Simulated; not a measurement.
**A two-dimensional sheet of Zr₂NO₂ of the M2XT2-fcc type: a line through an energy map**

Aim: follow the energy of a two-dimensional sheet of Zr₂NO₂ of the M2XT2-fcc type (5 atoms in the cell) along one coordinate, thickness: height of O4 above O5, all heights scaled alike, with the other held at lattice constant a of the sheet (both vectors scaled alike) = 3.114 Å.

Computed with an electronic-structure code (DFT PBE+D3(BJ), scalar-relativistic, plane waves, PAW, unless a step's input says otherwise).

19 further runs of the same task are left out: 1 that didn't finish, 18 set aside as unsound or not needed.

## (1) The structure to begin with

The structure is trigonal, space group P-3m1 (No. 164). Conventional cell: a = 3.114 Å, b = 3.114 Å, c = 34.000 Å, α = 90.00°, β = 90.00°, γ = 120.00°. Zr (site symmetry 3m) is surrounded by 3 O at 2.02 Å and 3 N at 2.21 Å. Around N (site symmetry -3m) lie 6 Zr at 2.21 Å. Around O (site symmetry 3m) lie 3 Zr at 2.02 Å.

Coordinates:

```
CELL_PARAMETERS angstrom
3.11400 0.00000 0.00000
-1.55700 2.69680 0.00000
0.00000 0.00000 34.00000
ATOMIC_POSITIONS crystal
Zr 0.33333 0.66667 0.53767
Zr 0.66667 0.33333 0.46233
N 0.00000 0.00000 0.50000
O 0.66667 0.33333 0.56496
O 0.33333 0.66667 0.43504
```

This is the geometry of the first run shown, built on a cell relaxed beforehand with the same method.

## (2) Plan of the line

Atoms count from 1 in the order of the input.

The lattice constant and the thickness of a sheet are varied, nothing relaxed.

First coordinate, lattice constant a of the sheet (both vectors scaled alike): 7 values from 3.114 to 3.373 Å. Second coordinate, thickness: height of O4 above O5, all heights scaled alike: 7 values from 4.417 to 4.902 Å.

Nothing else is relaxed. Points are written as (first, second).

## (3) Point (3.114 Å, 4.417 Å)

The sheet is isolated along c: the input cuts the Coulomb interaction between periodic copies.

input.yaml

```yaml
crystal:
  lattice:
    - [3.114, 0.0, 0.0]
    - [-1.557, 2.6968031074, 0.0]
    - [0.0, 0.0, 34.0]
  atoms:
    - { symbol: Zr, position: [0.3333333333, 0.6666666667, 0.5376694271] }
    - { symbol: Zr, position: [0.6666666667, 0.3333333333, 0.4623305729] }
    - { symbol: "N", position: [0.0, 0.0, 0.5] }
    - { symbol: O, position: [0.6666666667, 0.3333333333, 0.5649558824] }
    - { symbol: O, position: [0.3333333333, 0.6666666667, 0.4350441176] }
  periodic: [true, true, false]
basis:
  ecutwfc: 420
kpoints:
  mp_grid: { grid: [12, 12, 1] }
hamiltonian:
  xc: pbe
  dispersion: d3bj
scf:
  occupations: { method: gaussian, width: 0.1 }
output:
  forces: true
  stress: true
  eigenvalues: true
```

On the command line:

```sh
> dft run input.yaml --threads 1 --pin off --max-ram 3072MiB --backend cpu --events-out ev --progress --plain --runs-dir out
```

Output, cut to the lines that bear on the results:

```text
Warning: RAYON_NUM_THREADS=1 ignored (pool sized by the plan → 1); use --threads N
[...]
Pseudopotentials: kind: paw
Pseudopotential: Zr, paw, valence charge 12, recommended cutoff 420 eV (normal), Zr.paw
Pseudopotential: N, paw, valence charge 5, recommended cutoff 420 eV (normal), N.paw
Pseudopotential: O, paw, valence charge 6, recommended cutoff 420 eV (normal), O.paw
Functional definition: PBE
[...]
Crystal: 5 atoms, lattice volume = 285.527 Å³
Basis set: ecut = 420 eV, 5549 PW (Γ), exchange–correlation on 48×48×480 points (8 copies of the dense FFT grid, shifted against one another)
Bands: 26, of which v1, the nominal top of the filled ones, is band 21 counted from 1 (20 counted from 0)
Symmetry: 12 space group operations
Space group: P-3m1 (ITA 164), of the structure as read, at distance tolerance 6.6e-5 Å
k-points: 19 of 144
[...]
SCF iter   1: F=—  HF=-9894.522684 eV  |F-HF|=—  |Δ(HF+E_count)|=         —  Δρ=2.55e-3  dr2=2.23e-2  ethr=1.77e-3  ⟨swp⟩=12.6  Hψ=3829  notcnv=0
[...]
SCF iter   7: F=-9894.522126 eV  HF=-9894.522126 eV  |F-HF|=1.31e-7  |Δ(HF+E_count)|=   2.41e-7  Δρ=2.41e-6  dr2=1.04e-8  ethr=2.44e-10  ⟨swp⟩=18.8  Hψ=3513  notcnv=0
[...]
SCF converged after 7 iterations
Free energy (F): -9894.522126 eV
[...]
E sigma→0 (E₀):  -9894.515916 eV
Entropy (-TS):   -0.012421 eV (-2.484 meV/atom)
Fermi energy:    -4.415633 eV
[...]
--- Forces (eV/Å), atoms counted from 1 ---
  atom   1  Zr    -0.00000000    -0.00000000     0.32709574
  atom   2  Zr     0.00000000     0.00000000    -0.32709574
  atom   3  N      0.00000000     0.00000000     0.00000000
  atom   4  O      0.00000000    -0.00000000     2.25500432
  atom   5  O     -0.00000000     0.00000000    -2.25500432
[...]
--- 2D stress c σ (N/m, compression-positive) ---
       26.959001       0.000000       0.000000
        0.000000      26.959001       0.000000
        0.000000       0.000000       0.000000
  P = ½ c Tr σ = 26.9590 N/m
--- Band table (eV; the first three rows and the last of 19) ---
  k-point 0: bands = ["-54.1051", "-53.9907", "-32.9792", "-32.1700", "-31.7465", "-31.7465", "-31.6853", "-31.6853", "-24.1322", "-23.7799", "-19.6561", "-11.9960", "-11.5043", "-11.5043", "-10.5592", "-10.5592", "-10.4062", "-8.3408", "-7.7595", "-7.7595", "-3.9302", "-3.9302", [...]
  ° read free of the cell's end (the report's vacuum.weakly_bound_levels)
```

Run time: 9.3 s. Hardware: 1 thread of Arm Neoverse V1, shared host; peak memory 0.52 GiB.

From the log: work function 4.42 eV.

## (4) Grid point (3.114 Å, 4.498 Å)

input.yaml

```yaml
crystal:
  lattice:
    - [3.114, 0.0, 0.0]
    - [-1.557, 2.6968031074, 0.0]
    - [0.0, 0.0, 34.0]
  atoms:
    - { symbol: Zr, position: [0.3333333333, 0.6666666667, 0.538360218] }
    - { symbol: Zr, position: [0.6666666667, 0.3333333333, 0.461639782] }
    - { symbol: "N", position: [0.0, 0.0, 0.5] }
    - { symbol: O, position: [0.6666666667, 0.3333333333, 0.5661470588] }
    - { symbol: O, position: [0.3333333333, 0.6666666667, 0.4338529412] }
  periodic: [true, true, false]
basis:
  ecutwfc: 420
kpoints:
  mp_grid: { grid: [12, 12, 1] }
hamiltonian:
  xc: pbe
  dispersion: d3bj
scf:
  occupations: { method: gaussian, width: 0.1 }
output:
  forces: true
  stress: true
  eigenvalues: true
```

On the command line:

```sh
> dft run input.yaml --threads 1 --pin off --max-ram 3072MiB --backend cpu --events-out ev --progress --plain --runs-dir out
```

Output, cut to the lines that bear on the results:

```text
Warning: RAYON_NUM_THREADS=1 ignored (pool sized by the plan → 1); use --threads N
[...]
[... 5 set-up lines as earlier in the session ...]
[...]
Crystal: 5 atoms, lattice volume = 285.527 Å³
Basis set: ecut = 420 eV, 5549 PW (Γ), exchange–correlation on 48×48×480 points (8 copies of the dense FFT grid, shifted against one another)
Bands: 26, of which v1, the nominal top of the filled ones, is band 21 counted from 1 (20 counted from 0)
[... 2 set-up lines as earlier in the session ...]
k-points: 19 of 144
[...]
SCF iter   1: F=—  HF=-9894.698967 eV  |F-HF|=—  |Δ(HF+E_count)|=         —  Δρ=2.48e-3  dr2=2.27e-2  ethr=1.77e-3  ⟨swp⟩=12.2  Hψ=3778  notcnv=0
[...]
SCF iter   7: F=-9894.698068 eV  HF=-9894.698067 eV  |F-HF|=1.64e-7  |Δ(HF+E_count)|=   9.50e-8  Δρ=2.02e-6  dr2=6.09e-9  ethr=2.44e-10  ⟨swp⟩=18.9  Hψ=3514  notcnv=0
[...]
SCF converged after 7 iterations
Free energy (F): -9894.698068 eV
[...]
E sigma→0 (E₀):  -9894.691479 eV
Entropy (-TS):   -0.013177 eV (-2.635 meV/atom)
Fermi energy:    -4.490475 eV
[...]
--- Forces (eV/Å), atoms counted from 1 ---
  atom   1  Zr     0.00000000    -0.00000000    -0.03037832
  atom   2  Zr     0.00000000     0.00000000     0.03037832
  atom   3  N      0.00000000     0.00000000     0.00000000
  atom   4  O      0.00000000    -0.00000000     1.92177915
  atom   5  O     -0.00000000     0.00000000    -1.92177915
[...]
--- 2D stress c σ (N/m, compression-positive) ---
       24.611629       0.000000       0.000000
       -0.000000      24.611629       0.000000
        0.000000       0.000000       0.000000
  P = ½ c Tr σ = 24.6116 N/m
--- Band table (eV; the first three rows and the last of 19) ---
[... band rows left out ...]
[...]
```

Run time: 9.1 s. Hardware: 1 thread of Arm Neoverse V1, shared host; peak memory 0.52 GiB.

This gives work function 4.49 eV.

## (5) Point (3.114 Å, 4.579 Å)

input.yaml

```yaml
crystal:
  lattice:
    - [3.114, 0.0, 0.0]
    - [-1.557, 2.6968031074, 0.0]
    - [0.0, 0.0, 34.0]
  atoms:
    - { symbol: Zr, position: [0.3333333333, 0.6666666667, 0.539051009] }
    - { symbol: Zr, position: [0.6666666667, 0.3333333333, 0.460948991] }
    - { symbol: "N", position: [0.0, 0.0, 0.5] }
    - { symbol: O, position: [0.6666666667, 0.3333333333, 0.5673382353] }
    - { symbol: O, position: [0.3333333333, 0.6666666667, 0.4326617647] }
  periodic: [true, true, false]
basis:
  ecutwfc: 420
kpoints:
  mp_grid: { grid: [12, 12, 1] }
hamiltonian:
  xc: pbe
  dispersion: d3bj
scf:
  occupations: { method: gaussian, width: 0.1 }
output:
  forces: true
  stress: true
  eigenvalues: true
```

On the command line:

```sh
> dft run input.yaml --threads 1 --pin off --max-ram 3072MiB --backend cpu --events-out ev --progress --plain --runs-dir out
```

Output, cut to the lines that bear on the results:

```text
[...]
SCF converged after 7 iterations
Free energy (F): -9894.831356 eV
[...]
E sigma→0 (E₀):  -9894.824442 eV
Entropy (-TS):   -0.013829 eV (-2.766 meV/atom)
Fermi energy:    -4.566499 eV
[...]
--- Forces (eV/Å), atoms counted from 1 ---
  atom   1  Zr    -0.00000000    -0.00000000    -0.34763882
  atom   2  Zr     0.00000000     0.00000000     0.34763882
  atom   3  N      0.00000000     0.00000000     0.00000000
  atom   4  O      0.00000000    -0.00000000     1.59305912
  atom   5  O      0.00000000     0.00000000    -1.59305912
[...]
--- 2D stress c σ (N/m, compression-positive) ---
       22.417496       0.000000       0.000000
        0.000000      22.417496       0.000000
        0.000000       0.000000       0.000000
  P = ½ c Tr σ = 22.4175 N/m
--- Band table (eV; the first three rows and the last of 19) ---
  k-point 0: bands = ["-54.3387", "-54.2534", "-33.1082", "-32.4276", "-31.9673", "-31.9673", "-31.9231", "-31.9231", "-24.1834", "-23.8841", "-19.8223", "-12.0143", "-11.3567", "-11.3567", "-10.5603", "-10.5603", "-10.5429", "-8.4775", "-7.8104", "-7.8104", "-3.9590", "-3.9590", [...]
[...]
```

It took 9.1 s on 1 thread of Arm Neoverse V1, shared host; peak memory 0.53 GiB.

From the log: work function 4.57 eV.

## (6) Grid point (3.114 Å, 4.740 Å)

input.yaml

```yaml
crystal:
  lattice:
    - [3.114, 0.0, 0.0]
    - [-1.557, 2.6968031074, 0.0]
    - [0.0, 0.0, 34.0]
  atoms:
    - { symbol: Zr, position: [0.3333333333, 0.6666666667, 0.5404240626] }
    - { symbol: Zr, position: [0.6666666667, 0.3333333333, 0.4595759374] }
    - { symbol: "N", position: [0.0, 0.0, 0.5] }
    - { symbol: O, position: [0.6666666667, 0.3333333333, 0.5697058824] }
    - { symbol: O, position: [0.3333333333, 0.6666666667, 0.4302941176] }
  periodic: [true, true, false]
basis:
  ecutwfc: 420
kpoints:
  mp_grid: { grid: [12, 12, 1] }
hamiltonian:
  xc: pbe
  dispersion: d3bj
scf:
  occupations: { method: gaussian, width: 0.1 }
output:
  forces: true
  stress: true
  eigenvalues: true
```

On the command line:

```sh
> dft run input.yaml --threads 1 --pin off --max-ram 3072MiB --backend cpu --events-out ev --progress --plain --runs-dir out
```

Output, cut to the lines that bear on the results:

```text
Warning: RAYON_NUM_THREADS=1 ignored (pool sized by the plan → 1); use --threads N
[...]
[... 5 set-up lines as earlier in the session ...]
[...]
Crystal: 5 atoms, lattice volume = 285.527 Å³
Basis set: ecut = 420 eV, 5549 PW (Γ), exchange–correlation on 48×48×480 points (8 copies of the dense FFT grid, shifted against one another)
Bands: 26, of which v1, the nominal top of the filled ones, is band 21 counted from 1 (20 counted from 0)
[... 2 set-up lines as earlier in the session ...]
k-points: 19 of 144
[...]
SCF iter   1: F=—  HF=-9894.980268 eV  |F-HF|=—  |Δ(HF+E_count)|=         —  Δρ=2.16e-3  dr2=2.37e-2  ethr=1.77e-3  ⟨swp⟩=12.3  Hψ=3705  notcnv=0
[...]
SCF iter   7: F=-9894.978425 eV  HF=-9894.978425 eV  |F-HF|=2.25e-7  |Δ(HF+E_count)|=   5.16e-7  Δρ=3.11e-6  dr2=2.85e-8  ethr=2.44e-10  ⟨swp⟩=18.6  Hψ=3690  notcnv=0
[...]
SCF converged after 7 iterations
Free energy (F): -9894.978425 eV
[...]
E sigma→0 (E₀):  -9894.971088 eV
Entropy (-TS):   -0.014673 eV (-2.935 meV/atom)
Fermi energy:    -4.721797 eV
[...]
--- Forces (eV/Å), atoms counted from 1 ---
  atom   1  Zr    -0.00000000    -0.00000000    -0.86389209
  atom   2  Zr     0.00000000     0.00000000     0.86389209
  atom   3  N      0.00000000     0.00000000     0.00000000
  atom   4  O      0.00000000    -0.00000000     0.95391489
  atom   5  O     -0.00000000     0.00000000    -0.95391489
[...]
--- 2D stress c σ (N/m, compression-positive) ---
       18.475941       0.000000       0.000000
       -0.000000      18.475941       0.000000
        0.000000       0.000000       0.000000
  P = ½ c Tr σ = 18.4759 N/m
--- Band table (eV; the first three rows and the last of 19) ---
[... band rows left out ...]
[...]
```

It took 8.9 s on 1 thread of Arm Neoverse V1, shared host; peak memory 0.52 GiB.

From the log: work function 4.72 eV.

## (7) The run at (3.114 Å, 4.821 Å)

input.yaml

```yaml
crystal:
  lattice:
    - [3.114, 0.0, 0.0]
    - [-1.557, 2.6968031074, 0.0]
    - [0.0, 0.0, 34.0]
  atoms:
    - { symbol: Zr, position: [0.3333333333, 0.6666666667, 0.5411148535] }
    - { symbol: Zr, position: [0.6666666667, 0.3333333333, 0.4588851465] }
    - { symbol: "N", position: [0.0, 0.0, 0.5] }
    - { symbol: O, position: [0.6666666667, 0.3333333333, 0.5708970588] }
    - { symbol: O, position: [0.3333333333, 0.6666666667, 0.4291029412] }
  periodic: [true, true, false]
basis:
  ecutwfc: 420
kpoints:
  mp_grid: { grid: [12, 12, 1] }
hamiltonian:
  xc: pbe
  dispersion: d3bj
scf:
  occupations: { method: gaussian, width: 0.1 }
output:
  forces: true
  stress: true
  eigenvalues: true
```

On the command line:

```sh
> dft run input.yaml --threads 1 --pin off --max-ram 3072MiB --backend cpu --events-out ev --progress --plain --runs-dir out
```

Output, cut to the lines that bear on the results:

```text
Warning: RAYON_NUM_THREADS=1 ignored (pool sized by the plan → 1); use --threads N
[...]
[... 5 set-up lines as earlier in the session ...]
[...]
Crystal: 5 atoms, lattice volume = 285.527 Å³
Basis set: ecut = 420 eV, 5549 PW (Γ), exchange–correlation on 48×48×480 points (8 copies of the dense FFT grid, shifted against one another)
Bands: 26, of which v1, the nominal top of the filled ones, is band 21 counted from 1 (20 counted from 0)
[... 2 set-up lines as earlier in the session ...]
k-points: 19 of 144
[...]
SCF iter   1: F=—  HF=-9894.999298 eV  |F-HF|=—  |Δ(HF+E_count)|=         —  Δρ=2.05e-3  dr2=2.43e-2  ethr=1.77e-3  ⟨swp⟩=12.1  Hψ=3623  notcnv=0
[...]
SCF iter   7: F=-9894.997399 eV  HF=-9894.997398 eV  |F-HF|=1.73e-7  |Δ(HF+E_count)|=   4.91e-7  Δρ=2.55e-6  dr2=1.95e-8  ethr=2.44e-10  ⟨swp⟩=17.9  Hψ=3648  notcnv=0
[...]
SCF converged after 7 iterations
Free energy (F): -9894.997399 eV
[...]
E sigma→0 (E₀):  -9894.989980 eV
Entropy (-TS):   -0.014837 eV (-2.967 meV/atom)
Fermi energy:    -4.802383 eV
[...]
--- Forces (eV/Å), atoms counted from 1 ---
  atom   1  Zr    -0.00000000    -0.00000000    -1.06949748
  atom   2  Zr     0.00000000     0.00000000     1.06949748
  atom   3  N      0.00000000     0.00000000     0.00000000
  atom   4  O      0.00000000    -0.00000000     0.63990670
  atom   5  O     -0.00000000     0.00000000    -0.63990670
[...]
--- 2D stress c σ (N/m, compression-positive) ---
       16.688584       0.000000       0.000000
       -0.000000      16.688584       0.000000
        0.000000       0.000000       0.000000
  P = ½ c Tr σ = 16.6886 N/m
--- Band table (eV; the first three rows and the last of 19) ---
[... band rows left out ...]
[...]
```

Wall time 8.8 s (1 thread of Arm Neoverse V1, shared host); peak memory 0.52 GiB.

Read from this run: work function 4.80 eV.

## (8) Point (3.114 Å, 4.902 Å)

input.yaml

```yaml
crystal:
  lattice:
    - [3.114, 0.0, 0.0]
    - [-1.557, 2.6968031074, 0.0]
    - [0.0, 0.0, 34.0]
  atoms:
    - { symbol: Zr, position: [0.3333333333, 0.6666666667, 0.5418056444] }
    - { symbol: Zr, position: [0.6666666667, 0.3333333333, 0.4581943556] }
    - { symbol: "N", position: [0.0, 0.0, 0.5] }
    - { symbol: O, position: [0.6666666667, 0.3333333333, 0.5720882353] }
    - { symbol: O, position: [0.3333333333, 0.6666666667, 0.4279117647] }
  periodic: [true, true, false]
basis:
  ecutwfc: 420
kpoints:
  mp_grid: { grid: [12, 12, 1] }
hamiltonian:
  xc: pbe
  dispersion: d3bj
scf:
  occupations: { method: gaussian, width: 0.1 }
output:
  forces: true
  stress: true
  eigenvalues: true
  write_density: true
  write_potential: true
  elf: true
  volumetric_format: npy
```

On the command line:

```sh
> dft run input.yaml --threads 1 --pin off --max-ram 3072MiB --backend cpu --events-out ev --progress --plain --runs-dir out
```

Output, cut to the lines that bear on the results:

```text
[...]
WARN: The output density's exchange-correlation potential varies sharply where the density is thin. Do not read a vacuum level from v_tot or v_xc, or from such a field of the output density. On a cell that repeats whose density bears no net charge and no dipole along the vacuum's axis use [...]
SCF converged after 7 iterations
Free energy (F): -9894.982287 eV
[...]
E sigma→0 (E₀):  -9894.974873 eV
Entropy (-TS):   -0.014828 eV (-2.966 meV/atom)
Fermi energy:    -4.884988 eV
[...]
--- Forces (eV/Å), atoms counted from 1 ---
  atom   1  Zr     0.00000000    -0.00000000    -1.24153437
  atom   2  Zr     0.00000000     0.00000000     1.24153437
  atom   3  N      0.00000000     0.00000000     0.00000000
  atom   4  O      0.00000000    -0.00000000     0.33114049
  atom   5  O     -0.00000000     0.00000000    -0.33114049
[...]
--- 2D stress c σ (N/m, compression-positive) ---
       15.023266       0.000000       0.000000
        0.000000      15.023266       0.000000
        0.000000       0.000000       0.000000
  P = ½ c Tr σ = 15.0233 N/m
--- Band table (eV; the first three rows and the last of 19) ---
  k-point 0: bands = ["-54.8036", "-54.7565", "-33.3813", "-32.9107", "-32.4087", "-32.4087", "-32.3859", "-32.3859", "-24.2875", "-24.0775", "-20.0798", "-12.0593", "-11.0951", "-11.0951", "-10.7854", "-10.5408", "-10.5408", "-8.7262", "-7.8296", "-7.8296", "-4.1450", "-4.0875", [...]
[...]
```

It took 12 s on 1 thread of Arm Neoverse V1, shared host; peak memory 0.52 GiB.

This gives work function 4.88 eV.

Density in a lattice plane of the grid's cell (edges 3.11 and 34.00 Å, at 0.333 of the third edge), which holds Zr and O.

Ten even steps from ' ' (0.00 e/Å³) to '@' (3.89 e/Å³):
```
            
            
            
            
            
            
            
            
........::..
....        
..  ..##@@##
            
            
            
            
            
            
            
            
            
```
Columns run along the first of these edges and rows up along the second, over one cell in 6 and 20 even steps from the bottom left corner. Atoms in the plane (fractional): Zr at (0.67, 0.46), O at (0.67, 0.57).

ELF in the same plane.

Values, 12 rows by 6 columns:
```
0.00 0.00 0.00 0.00 0.00 0.00
0.00 0.00 0.00 0.00 0.00 0.00
0.00 0.00 0.00 0.00 0.00 0.00
0.00 0.00 0.00 0.00 0.00 0.00
0.47 0.04 0.46 0.84 0.76 0.83
0.57 0.70 0.56 0.18 0.10 0.20
0.47 0.65 0.46 0.08 0.04 0.07
0.00 0.00 0.00 0.00 0.00 0.00
0.00 0.00 0.00 0.00 0.00 0.00
0.00 0.00 0.00 0.00 0.00 0.00
0.00 0.00 0.00 0.00 0.00 0.00
0.00 0.00 0.00 0.00 0.00 0.00
```
Columns run along the first of these edges and rows up along the second, over one cell in 6 and 12 even steps from the bottom left corner. Atoms in the plane (fractional): Zr at (0.67, 0.46), O at (0.67, 0.57).

Both are smooth fields of the valence electrons: close to the nuclei they are not physical.

Outside the cores ELF peaks at 0.85 beside O, off the lines to its neighbours, 0.6 Å from O; 0.82 in the shell around N, 0.6 Å from N.

## (9) The line in numbers

```
thickness: height of O4 above O5, all heights scaled alike (Å)  step  energy (meV/atom)  slope (meV/atom per Å)  work function of the top face (eV)
                                                         4.417     3                 95                    −489                                4.42
                                                         4.498     4                 60                    −381                                4.49
                                                         4.579     5                 33                    −278                                4.57
                                                         4.660     –                 15                    −181                                4.64
                                                         4.740     6                3.8                     −91                                4.72
                                                         4.821     7                  0                      −4                                4.80
                                                         4.902     8                3.0                      78                                4.88
```

Energies count from the lowest point of the line. Rows without a step come from runs not printed here or follow by symmetry. Slopes come from the forces (and the stress, where the cell changes), not from differences of energies.

What this shows: Along the line the energy is lowest at 4.821 Å. A fit to energies and slopes at the lowest point and its two neighbours puts the minimum at 4.8246 Å, with a curvature of about 1000 meV/atom per Å². The highest point computed, at 4.417 Å, lies 95 meV/atom above the lowest. This is one cut through a surface in two coordinates; the map's lowest point lies off it. Spin polarisation is off in the runs that give these values; a magnetic solution could lie lower.
